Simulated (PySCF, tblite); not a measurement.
**C₆H₁₁BO₂Si: geometry, infrared bands and NMR shifts**

Aim: predict the infrared bands and NMR shifts of C₆H₁₁BO₂Si (`COC1=CC=C(C)[Si@@H](O)B1`).

The runs use tblite 0.8.0 and PySCF 2.14.0, with density-fitted response routines of our own; the level of theory stands in each step. All values are computed, except where a source is named. Atoms are numbered from 0 throughout.

## 1. Starting geometry

21 atoms, charge 0, multiplicity 1; geometry from: force field or distance geometry start.

Bonds of the start (Å): C0–O1 1.40, O1–C2 1.39, C2–C3 1.31, C3–C4 1.44, C4–C5 1.32, C5–C6 1.47, C5–Si7 1.83, Si7–O8 1.71, Si7–B9 1.95, B9–C2 1.55, C0–H10 1.11, C0–H11 1.12, C0–H12 1.10, C3–H13 1.11, C4–H14 1.11, C6–H15 1.10, C6–H16 1.12, C6–H17 1.13, Si7–H18 1.48, O8–H19 1.00, B9–H20 1.20.

## 2. Optimising the geometry with GFN2-xTB

What the job is given:

```
{"job": {"kind": "relax", "xc": "GFN2-xTB", "basis": "xTB"}, "charge": 0, "multiplicity": 1}
C      3.634500    -0.323900    -0.490600
O      2.597600    -1.142200    -0.033000
C      1.276400    -0.729300     0.073700
C      1.059600     0.430800     0.646200
C     -0.215200     1.062800     0.877500
C     -1.388500     0.588500     0.506200
C     -2.581000     1.388200     0.808700
Si    -1.620600    -1.013300    -0.351200
O     -2.389300    -0.847800    -1.866300
B      0.204700    -1.680300    -0.528200
H      4.572600    -0.920300    -0.456200
H      3.427000    -0.078800    -1.563000
H      3.702700     0.619500     0.076100
H      1.949000     0.971800     1.026300
H     -0.220200     2.048600     1.384000
H     -3.310100     1.230400    -0.001800
H     -2.354400     2.474300     0.974500
H     -3.025900     1.049000     1.788900
H     -2.409200    -1.916300     0.520600
H     -3.360800    -1.053800    -1.782900
H      0.442200    -2.140800    -1.610000
```

On the command line:

```
$ OMP_NUM_THREADS=1 python probes_run.py task.json out
```

One launch serves the whole session: the jobs run in the order shown.

Output:

```text
step      E/eV     max force
  0    -802.51081    2.999
  1    -802.85930    1.724
  2    -803.01191    1.207
  3    -803.12472    0.953
  4    -803.20970    0.781
  5    -803.25382    0.385
  6    -803.27390    0.305
  7    -803.29143    0.323
  8    -803.30485    0.352
  9    -803.31400    0.224
 10    -803.32061    0.147
 11    -803.32635    0.157
 12    -803.33132    0.150
 13    -803.33584    0.174
 14    -803.34040    0.161
 15    -803.34532    0.159
 16    -803.35037    0.171
 17    -803.35517    0.161
 18    -803.35954    0.154
 19    -803.36404    0.175
 20    -803.36923    0.187
 21    -803.37516    0.195
 22    -803.38123    0.186
 23    -803.38652    0.144
 24    -803.39071    0.135
 25    -803.39467    0.175
 26    -803.39890    0.205
 27    -803.40256    0.234
 28    -803.40715    0.167
 29    -803.41131    0.152
 30    -803.41419    0.130
 31    -803.41758    0.140
 32    -803.42165    0.134
 33    -803.42587    0.138
 34    -803.43095    0.150
 35    -803.43754    0.233
 36    -803.44568    0.281
 37    -803.44946    0.553
 38    -803.46108    0.206
 39    -803.46905    0.159
 40    -803.47712    0.224
 41    -803.48285    0.232
 42    -803.49011    0.168
 43    -803.49607    0.175
 44    -803.50215    0.212
 45    -803.50751    0.240
 46    -803.51180    0.210
 47    -803.51708    0.150
 48    -803.52071    0.133
 49    -803.52412    0.160
 50    -803.52787    0.149
 51    -803.53164    0.120
 52    -803.53517    0.128
 53    -803.53848    0.133
 54    -803.54182    0.123
 55    -803.54559    0.122
 56    -803.54955    0.131
 57    -803.55310    0.162
 58    -803.55631    0.203
 59    -803.55960    0.172
 60    -803.56319    0.101
 61    -803.56501    0.094
 62    -803.56619    0.071
 63    -803.56698    0.068
 64    -803.56770    0.071
 65    -803.56844    0.074
 66    -803.56917    0.064
 67    -803.56981    0.053
 68    -803.57038    0.049
 69    -803.57093    0.052
 70    -803.57142    0.055
 71    -803.57176    0.042
 72    -803.57199    0.033
 73    -803.57219    0.038
 74    -803.57240    0.044
 75    -803.57260    0.039
 76    -803.57276    0.028
 77    -803.57290    0.026
 78    -803.57306    0.035
 79    -803.57326    0.038
 80    -803.57342    0.028
 81    -803.57353    0.018
 82    -803.57361    0.024
 83    -803.57371    0.034
 84    -803.57382    0.036
 85    -803.57395    0.027
 86    -803.57407    0.023
 87    -803.57420    0.030
 88    -803.57437    0.033
 89    -803.57457    0.038
 90    -803.57474    0.034
 91    -803.57488    0.029
 92    -803.57502    0.032
 93    -803.57522    0.034
 94    -803.57546    0.034
 95    -803.57568    0.029
 96    -803.57582    0.024
 97    -803.57592    0.023
 98    -803.57602    0.026
 99    -803.57616    0.032
100    -803.57635    0.040
101    -803.57654    0.033
102    -803.57674    0.030
103    -803.57693    0.029
104    -803.57709    0.024
105    -803.57721    0.034
106    -803.57729    0.026
107    -803.57737    0.019
108    -803.57745    0.019
109    -803.57756    0.021
110    -803.57765    0.025
111    -803.57776    0.026
112    -803.57791    0.030
113    -803.57813    0.040
114    -803.57838    0.039
115    -803.57857    0.027
116    -803.57869    0.024
117    -803.57882    0.027
118    -803.57896    0.026
119    -803.57909    0.021
120    -803.57915    0.018
121    -803.57920    0.022
122    -803.57926    0.023
123    -803.57936    0.019
124    -803.57945    0.019
125    -803.57951    0.013
126    -803.57953    0.011
127    -803.57955    0.012
128    -803.57957    0.010
```

Relaxation path: (not every step is listed)

```tsv
step	energy from step 0 (eV)	largest force (eV/Å)
0	0.0000	2.9989
1	-0.3485	1.7236
2	-0.5011	1.2074
3	-0.6139	0.9528
4	-0.6989	0.7808
5	-0.7430	0.3846
6	-0.7631	0.3054
7	-0.7806	0.3231
8	-0.7940	0.3519
19	-0.8532	0.1755
30	-0.9034	0.1303
41	-0.9720	0.2317
52	-1.0244	0.1284
63	-1.0562	0.0676
74	-1.0616	0.0443
85	-1.0631	0.0273
96	-1.0650	0.0237
107	-1.0666	0.0187
118	-1.0682	0.0263
123	-1.0685	0.0195
124	-1.0686	0.0190
125	-1.0687	0.0135
126	-1.0687	0.0114
127	-1.0687	0.0116
128	-1.0688	0.0097
```

Close pairs (by a distance rule), those that changed most:

```tsv
bond	before (Å)	after (Å)	change (Å)
C5–Si7	1.832	1.902	+0.071
Si7–O8	1.707	1.641	-0.066
C2–C3	1.312	1.365	+0.054
O8–H19	0.997	0.954	-0.042
C6–H17	1.129	1.089	-0.039
C6–H16	1.122	1.089	-0.032
B9–H20	1.199	1.169	-0.031
C5–C6	1.467	1.496	+0.028
```

The end geometry stands in the next job.

## 3. Infrared spectrum with GFN2-xTB

What the job is given:

```
{"job": {"kind": "ir", "xc": "GFN2-xTB", "basis": "xTB"}, "charge": 0, "multiplicity": 1}
C      3.685735    -0.302844    -0.301958
O      2.577481    -1.104274    -0.619946
C      1.298903    -0.678718    -0.325429
C      1.065568     0.514488     0.295605
C     -0.195636     1.116439     0.634458
C     -1.427321     0.615762     0.436974
C     -2.636403     1.406434     0.823663
Si    -1.604147    -1.131779    -0.293543
O     -2.620664    -1.125563    -1.581952
B      0.200079    -1.653720    -0.776440
H      4.557358    -0.859577    -0.643987
H      3.651254     0.663518    -0.818049
H      3.769520    -0.133363     0.777718
H      1.913110     1.133649     0.567091
H     -0.099220     2.101999     1.084920
H     -3.240936     1.612539    -0.060282
H     -2.374228     2.354637     1.291731
H     -3.254491     0.832525     1.513258
H     -2.275567    -1.866263     0.811716
H     -3.527485    -0.838154    -1.506290
H      0.528168    -2.640791    -1.309729
```

Output:

```text
mode    cm-1     km/mol
  1      53.7      2.09
  2      76.7      0.20
  3     125.3      0.19
  4     132.1      4.97
  5     149.4      1.10
  6     185.8      0.69
  7     213.8      1.45
  8     248.5      2.31
  9     273.8     77.04
 10     280.6      6.67
 11     311.1      8.15
 12     336.3      7.24
 13     360.3     39.54
 14     381.3     10.53
 15     410.0     15.24
 16     476.7      3.37
 17     572.9     21.04
 18     625.6     60.50
 19     678.4     66.16
 20     701.4    131.48
 21     718.1     45.70
 22     736.1     15.36
 23     797.6    207.71
 24     832.1     13.33
 25     834.2     45.23
 26     869.3    142.51
 27     900.4      0.47
 28     968.6     59.21
 29     993.2     16.53
 30    1012.8      6.36
 31    1084.5     72.09
 32    1116.0      2.43
 33    1131.2     18.26
 34    1165.6     11.59
 35    1195.0    283.11
 36    1200.1     51.16
 37    1335.1      9.58
 38    1373.6     14.47
 39    1396.1      3.21
 40    1399.5      0.26
 41    1476.2      4.46
 42    1479.3      5.73
 43    1486.1      2.30
 44    1489.5      7.40
 45    1532.6     69.44
 46    1628.6     33.53
 47    2049.9    393.80
 48    2665.5    127.15
 49    2911.6     47.68
 50    2928.2     34.02
 51    2982.7     53.39
 52    2985.4     34.14
 53    3002.7     53.14
 54    3008.3     38.23
 55    3019.3     22.02
 56    3045.7     60.15
 57    3646.0     15.10
```

The strongest bands and the atoms that carry them (share of the mass-weighted mode):

```tsv
cm⁻¹	km/mol	atoms
274	77.0	H19 68 %
701	131.5	H18 60 %, H20 11 %, B9 10 %
798	207.7	H19 49 %, O8 27 %, Si7 11 %
869	142.5	Si7 33 %, O8 29 %, H20 16 %, H19 13 %
1084	72.1	O1 36 %, C0 22 %, B9 17 %, H20 11 %
1195	283.1	C2 37 %, B9 18 %, H13 13 %, O1 11 %
2050	393.8	H18 97 %
2666	127.2	H20 92 %
```

## 4. Shielding tensors: PBE0/pcSseg-1

Same as in step 3 but for these lines:

```diff
@@ -1,2 +1,2 @@
-{"job": {"kind": "ir", "xc": "GFN2-xTB", "basis": "xTB"}, "charge": 0, "multiplicity": 1}
+{"job": {"kind": "nmr", "xc": "PBE0", "basis": "pcSseg-1"}, "charge": 0, "multiplicity": 1}
 C      3.685735    -0.302844    -0.301958
```

Method: GIAO PBE0/pcSseg-1 NMR shielding, non-relativistic, gas phase.

Output:

```text
coarse grid: 18224 points
cycle   1  E = -699.1452464401  dE =  1.435e+00  |g| = 8.652e-01  |ddm| = 4.299e+00
cycle   2  E = -698.9603199300  dE =  1.849e-01  |g| = 1.321e+00  |ddm| = 2.544e+00
cycle   3  E = -699.2817443697  dE = -3.214e-01  |g| = 1.868e-01  |ddm| = 1.887e+00
cycle   4  E = -699.2883216836  dE = -6.577e-03  |g| = 8.648e-02  |ddm| = 2.563e-01
cycle   5  E = -699.2900794085  dE = -1.758e-03  |g| = 3.106e-02  |ddm| = 1.178e-01
cycle   6  E = -699.2903364527  dE = -2.570e-04  |g| = 5.502e-03  |ddm| = 3.996e-02
cycle   7  E = -699.2903434611  dE = -7.008e-06  |g| = 1.640e-03  |ddm| = 7.277e-03
final grid: 171896 points
cycle   8  E = -699.3682232622  dE = -3.419e-05  |g| = 1.418e-02  |ddm| = 4.038e-02
cycle   9  E = -699.3681480987  dE =  7.516e-05  |g| = 2.378e-02  |ddm| = 3.199e-02
cycle  10  E = -699.3682624544  dE = -1.144e-04  |g| = 3.391e-03  |ddm| = 2.250e-02
cycle  11  E = -699.3682655102  dE = -3.056e-06  |g| = 5.627e-04  |ddm| = 3.812e-03
cycle  12  E = -699.3682655753  dE = -6.505e-08  |g| = 1.839e-04  |ddm| = 6.648e-04
cycle  13  E = -699.3682655832  dE = -7.942e-09  |g| = 4.269e-05  |ddm| = 2.217e-04
cycle  14  E = -699.3682655836  dE = -3.979e-10  |g| = 2.421e-05  |ddm| = 6.955e-05
converged SCF energy = -699.3682655836

GIAO shielding tensors (ppm)
atom      isotropic    diamagn.    paramagn.     s11        s22        s33       span
  0 C      132.115     244.370    -112.255    103.980    117.558    174.806     70.825
  1 O      207.426     397.823    -190.398    104.172    232.674    285.431    181.259
  2 C        6.944     258.489    -251.544    -93.910      6.901    107.842    201.752
  3 C       53.930     259.243    -205.313    -37.059     38.955    159.895    196.954
  4 C       47.219     254.749    -207.529    -60.089     70.169    131.578    191.667
  5 C       22.902     267.603    -244.701    -94.353    -18.105    181.164    275.517
  6 C      159.224     246.576     -87.352    141.523    152.048    184.100     42.577
  7 Si     382.756     881.416    -498.660    325.267    382.893    440.109    114.842
  8 O      338.322     383.733     -45.410    293.809    344.462    376.695     82.886
  9 B       18.777     198.359    -179.582    -67.987    -11.250    135.569    203.556
 10 H       27.499      26.704       0.795     23.422     26.336     32.739      9.317
 11 H       28.308      29.437      -1.129     25.377     25.957     33.590      8.213
 12 H       28.292      29.162      -0.871     25.275     25.972     33.629      8.354
 13 H       25.708      35.189      -9.481     22.830     23.492     30.803      7.974
 14 H       25.210      34.069      -8.859     23.324     23.410     28.895      5.571
 15 H       29.352      29.331       0.021     25.577     28.621     33.859      8.282
 16 H       29.791      29.756       0.035     26.427     28.682     34.263      7.836
 17 H       29.568      28.858       0.710     25.471     28.058     35.175      9.704
 18 H       26.479      29.989      -3.511     23.364     25.193     30.880      7.516
 19 H       30.625      29.853       0.772     21.751     26.468     43.655     21.905
 20 H       23.699      30.982      -7.283     15.963     26.598     28.535     12.572
```

It took 58 s on 1 thread of AMD EPYC 7R43, shared host; peak memory 1.1 GiB.

Shifts follow as δ = σ(reference) − σ, with reference shieldings (ppm) from runs at the same level and on the same kind of geometry: ¹H TMS 31.72, ¹³C TMS 186.9, ²⁹Si TMS 349.2, ¹⁷O H2O 336.1, ¹¹B BF3·OEt2 100.1. The references are single molecules in the gas phase, so shifts against H2O, NH3, PH3, H3PO4 or CFCl3 are not on the usual liquid scales and can be off by tens of ppm. Atoms listed in one row are averaged.

```tsv
atoms	environment	σ (ppm)	δ (ppm)	δ scaled to CDCl3
C2	alkene carbon bearing oxygen	6.9	180.0	173.7
C5	fully substituted alkene carbon	22.9	164.0	158.2
C4	alkene CH	47.2	139.7	134.4
C3	β carbon of an enol-ether or enamine type C=C	53.9	133.0	127.9
C0	methyl carbon bonded to O	132.1	54.8	51.6
C6	allylic methyl carbon	159.2	27.7	25.1
H20	hydrogen on a boron bonded to C, Si, in a 6-membered ring	23.70	8.02	–
H14	hydrogen on an alkene CH	25.21	6.51	6.24
H13	hydrogen on a β carbon of an enol-ether or enamine type C=C	25.71	6.01	5.77
H18	hydrogen on a silicon bonded to C, B, O, in a 6-membered ring	26.48	5.24	–
H10, H11, H12	hydrogen on a methyl carbon bonded to O	28.03	3.68	3.58
H15, H16, H17	hydrogen on an allylic methyl carbon	29.57	2.15	2.13
H19	hydrogen on an oxygen bonded to Si	30.62	1.09	–
O1	ether oxygen	207.4	128.7	–
O8	oxygen bonded to Si, H	338.3	-2.2	–
Si7	silicon bonded to C, B, O, H, in a 6-membered ring	382.8	-33.6	–
B9	boron bonded to C, Si, H, in a 6-membered ring	18.8	81.3	–
```

The scaled column applies a straight-line fit of computed shieldings to shifts measured in CDCl3 (root-mean-square error 0.16 ppm for H, 1.9 ppm for C).

Charges from the same density, by scheme (e):

```tsv
atoms	Mulliken	IAO	Hirshfeld	ESP fit
C0	-0.04	-0.21	-0.04	-0.13
O1	-0.50	-0.32	-0.11	-0.32
C2	0.09	0.07	-0.01	0.17
C3	-0.19	-0.16	-0.05	-0.16
C4	-0.05	-0.16	-0.06	-0.39
C5	-0.54	-0.26	-0.08	0.08
C6	-0.18	-0.41	-0.12	-0.42
Si7	0.94	1.00	0.34	0.49
O8	-0.56	-0.79	-0.31	-0.67
B9	-0.01	-0.16	0.06	0.13
```

Mayer bond orders: C0–O1 0.92, O1–C2 0.91, C2–C3 1.56, C3–C4 1.23, C4–C5 1.76, C5–C6 1.06, C5–Si7 0.77, Si7–O8 1.06, Si7–B9 0.93, B9–C2 1.07.

Ring of atoms C2, C3, C4, C5, Si7, B9: NICS(0) 5.3, NICS(1) 1.3, NICS(1)zz 9.3 ppm (means of both faces).

## 5. Summary of results

| quantity | value |
| --- | --- |
| strongest single infrared mode (GFN2-xTB) | 2050 cm⁻¹, 394 km/mol |
| zero-point energy (GFN2-xTB) | 98.6 kcal/mol |
| ¹³C shifts against TMS (PBE0/pcSseg-1) | 180.0, 164.0, 139.7, 133.0, 54.8, 27.7 ppm |
| ¹H shifts against TMS (PBE0/pcSseg-1, means over atoms taken as alike) | 8.02, 6.51, 6.01, 5.24, 3.68, 2.15, 1.09 ppm |
| ¹⁷O shifts against H2O (PBE0/pcSseg-1) | 128.7, -2.2 ppm |
| ²⁹Si shifts against TMS (PBE0/pcSseg-1) | -33.6 ppm |
| ¹¹B shifts against BF3·OEt2 (PBE0/pcSseg-1) | 81.3 ppm |

Relaxing lowered the energy by 1.069 eV in 128 steps; the close pair that moved most is C5–Si7, from 1.832 to 1.902 Å. All 57 modes are real, so the xTB geometry is a minimum. The strongest single mode, at 2050 cm⁻¹, moves mainly H18. GFN2-xTB is a fitted tight-binding method: band positions and strengths are rough. Its intensities can rank the bands wrongly. At PBE0/pcSseg-1: Shielding is most anisotropic at C5 (span 276 ppm, paramagnetic term -245 ppm).
